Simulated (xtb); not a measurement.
# WNH2O2F (SMILES [NH2][W](=[O])(=[O])[F]) at GFN1-xTB

Aim: the vertical ionisation energy of WNH2O2F at GFN1-xTB, from 2 runs. 

Program for the calculation: xtb 6.7.1.

3 further runs of the same task are left out: 3 set aside as unsound or not needed.

## Step 1: The structure to begin with

The species is WNH2O2F (7 atoms), meant as a singlet with charge 0. As SMILES, `[NH2][W](=[O])(=[O])[F]`. The shape comes from GFN2-xTB, which is rough for such elements, and wasn't checked as a minimum. This is one conformer, not always the lowest.

Bond lengths: N1–W2 1.989 Å, W2–O3 1.687 Å, W2–O4 1.687 Å, W2–F5 1.863 Å, N1–H6 1.028 Å, N1–H7 1.028 Å. Angles: N1–W2–O3 106.6°, N1–W2–O4 106.7°, N1–W2–F5 108.1°, O3–W2–O4 114.9°, O3–W2–F5 110.1°, O4–W2–F5 110.1°, W2–N1–H6 125.3°, W2–N1–H7 125.8°, H6–N1–H7 106.2°.

## Step 2: Energy and gradient at GFN1-xTB

Input file .CHRG:

```
0
```

Input file .UHF:

```
0
```

Input file coord:

```
$coord
     -1.480335856987      1.487667994350      0.788129177536  n
      1.016956113967     -0.982166256013     -0.550137069401  w
      2.337912469603     -2.401312781084      1.980149519689  o
     -0.580391584656     -2.932269130321     -2.501430471167  o
      3.459672794442      0.800884828878     -2.351102757953  f
     -1.526010537419      2.164095460660      2.607992127335  h
     -3.227803398951      1.863099883530      0.026399473961  h
$end
```

Run with:

```
$ xtb coord --json --gfn 1 --grad > run.log 2> xtb.err
```

Log:

```text
* xtb version 6.7.1
[...]
          :  # basis functions                  30          :
[...]
          :  # electrons                        32          :
[...]
          :  Hamiltonian                  GFN1-xTB          :
[...]
          :  net charge                          0          :
          :  unpaired electrons                  0          :
[...]
   *** convergence criteria satisfied after 10 iterations ***
[...]
         ::                     SUMMARY                     ::
         :::::::::::::::::::::::::::::::::::::::::::::::::::::
         :: total energy             -21.302362749210 Eh    ::
         :: gradient norm              0.066962268422 Eh/a0 ::
         :: HOMO-LUMO gap              4.746688179087 eV    ::
         ::.................................................::
         :: SCC energy               -21.422715880116 Eh    ::
         :: -> electrostatic           0.236812379937 Eh    ::
         :: repulsion energy           0.122334752140 Eh    ::
         :: dispersion energy         -0.001981621234 Eh    ::
         :: halogen bond corr.         0.000000000000 Eh    ::
         :: add. restraining           0.000000000000 Eh    ::
         :: total charge               0.000000000000 e     ::
         :::::::::::::::::::::::::::::::::::::::::::::::::::::
[...]
        16        2.0000           -0.4289281             -11.6717 (HOMO)
        17                         -0.2544905              -6.9250 (LUMO)
[...]
     #   Z sym  total        # sym  WBO       # sym  WBO       # sym  WBO
 ---------------------------------------------------------------------------
     1   7 n    3.001 --     2 w    1.089     6 h    0.907     7 h    0.907
     2  74 w    5.784 --     4 o    1.904     3 o    1.904     1 n    1.089
                             5 f    0.823
     3   8 o    2.087 --     2 w    1.904     4 o    0.103
     4   8 o    2.087 --     2 w    1.904     3 o    0.103
     5   9 f    0.927 --     2 w    0.823
     6   1 h    0.952 --     1 n    0.907
     7   1 h    0.952 --     1 n    0.907
 ---------------------------------------------------------------------------
[...]
          | TOTAL ENERGY              -21.302362749210 Eh   |
          | GRADIENT NORM               0.066962268422 Eh/α |
          | HOMO-LUMO GAP               4.746688179087 eV   |
           -------------------------------------------------
[...]
```

Standard error:

```text
normal termination of xtb
```

It took 0.029 s on 1 thread of Intel Xeon Platinum 8488C (Sapphire Rapids), shared host.

## Step 3: The doublet cation, same level

Input file .CHRG:

```
1
```

Input file .UHF:

```
1
```

Input file start.xyz:

```xyz
7
start
N     -0.783360     0.787240     0.417060
W      0.538150    -0.519740    -0.291120
O      1.237170    -1.270720     1.047850
O     -0.307130    -1.551690    -1.323700
F      1.830780     0.423810    -1.244150
H     -0.807530     1.145190     1.380090
H     -1.708080     0.985910     0.013970
```

Run with:

```
$ xtb start.xyz --grad --gfn 1 > xtb.out 2> xtb.err
```

Log:

```text
* xtb version 6.7.1
[...]
          :  # basis functions                  30          :
[...]
          :  # electrons                        31          :
[...]
          :  Hamiltonian                  GFN1-xTB          :
[...]
          :  net charge                          1          :
          :  unpaired electrons                  1          :
[...]
   *** convergence criteria satisfied after 21 iterations ***
[...]
         ::                     SUMMARY                     ::
         :::::::::::::::::::::::::::::::::::::::::::::::::::::
         :: total energy             -20.736681963406 Eh    ::
         :: gradient norm              0.080825345699 Eh/a0 ::
         :: HOMO-LUMO gap              5.853044968984 eV    ::
         ::.................................................::
         :: SCC energy               -20.857035094316 Eh    ::
         :: -> electrostatic           0.309465436360 Eh    ::
         :: repulsion energy           0.122334752145 Eh    ::
         :: dispersion energy         -0.001981621234 Eh    ::
         :: halogen bond corr.         0.000000000000 Eh    ::
         :: add. restraining           0.000000000000 Eh    ::
         :: total charge               1.000000000000 e     ::
         :::::::::::::::::::::::::::::::::::::::::::::::::::::
[...]
        16        1.3035           -0.6940761             -18.8868 (HOMO)
        17                         -0.4789806             -13.0337 (LUMO)
[...]
     #   Z sym  total        # sym  WBO       # sym  WBO       # sym  WBO
 ---------------------------------------------------------------------------
     1   7 N    2.588 --     6 H    0.880     7 H    0.880     2 W    0.728
     2  74 W    5.311 --     4 O    1.818     3 O    1.818     5 F    0.902
                             1 N    0.728
     3   8 O    1.957 --     2 W    1.818
     4   8 O    1.957 --     2 W    1.818
     5   9 F    1.010 --     2 W    0.902
     6   1 H    0.912 --     1 N    0.880
     7   1 H    0.912 --     1 N    0.880
 ---------------------------------------------------------------------------
[...]
          | TOTAL ENERGY              -20.736681963406 Eh   |
          | GRADIENT NORM               0.080825345699 Eh/α |
          | HOMO-LUMO GAP               5.853044968984 eV   |
           -------------------------------------------------
[...]
```

Standard error:

```text
normal termination of xtb
```

It took 0.029 s on 1 thread of Intel Xeon Platinum 8488C (Sapphire Rapids), shared host.

## Step 4: What came out

At GFN1-xTB:

| quantity | value |
| --- | --- |
| singlet WNH2O2F: total energy | -21.30236 Eh |
| singlet WNH2O2F: dipole moment | 5.61 D |
| singlet WNH2O2F: HOMO energy | -11.67 eV |
| singlet WNH2O2F: LUMO energy | -6.92 eV |
| singlet WNH2O2F: HOMO–LUMO gap | 4.75 eV |
| singlet WNH2O2F: dispersion energy | -5.20 kJ/mol |
| singlet WNH2O2F: largest force on an atom | 2.502 eV/Å |
| doublet cation: total energy | -20.73668 Eh |
| doublet cation: HOMO energy (partly filled) | -18.89 eV |
| doublet cation: LUMO energy | -13.03 eV |
| doublet cation: dispersion energy | -5.20 kJ/mol |
| doublet cation: largest force on an atom | 2.965 eV/Å |
| vertical ionisation energy (to the doublet cation) | 15.393 eV |

In words: The vertical ionisation energy comes to 15.39 eV (355 kcal/mol). The largest force (singlet WNH2O2F) is 2.50 eV/Å: the shape isn't a stationary point for this species at this level. No empirical shift is applied, and without it xTB methods put this difference several eV too high.
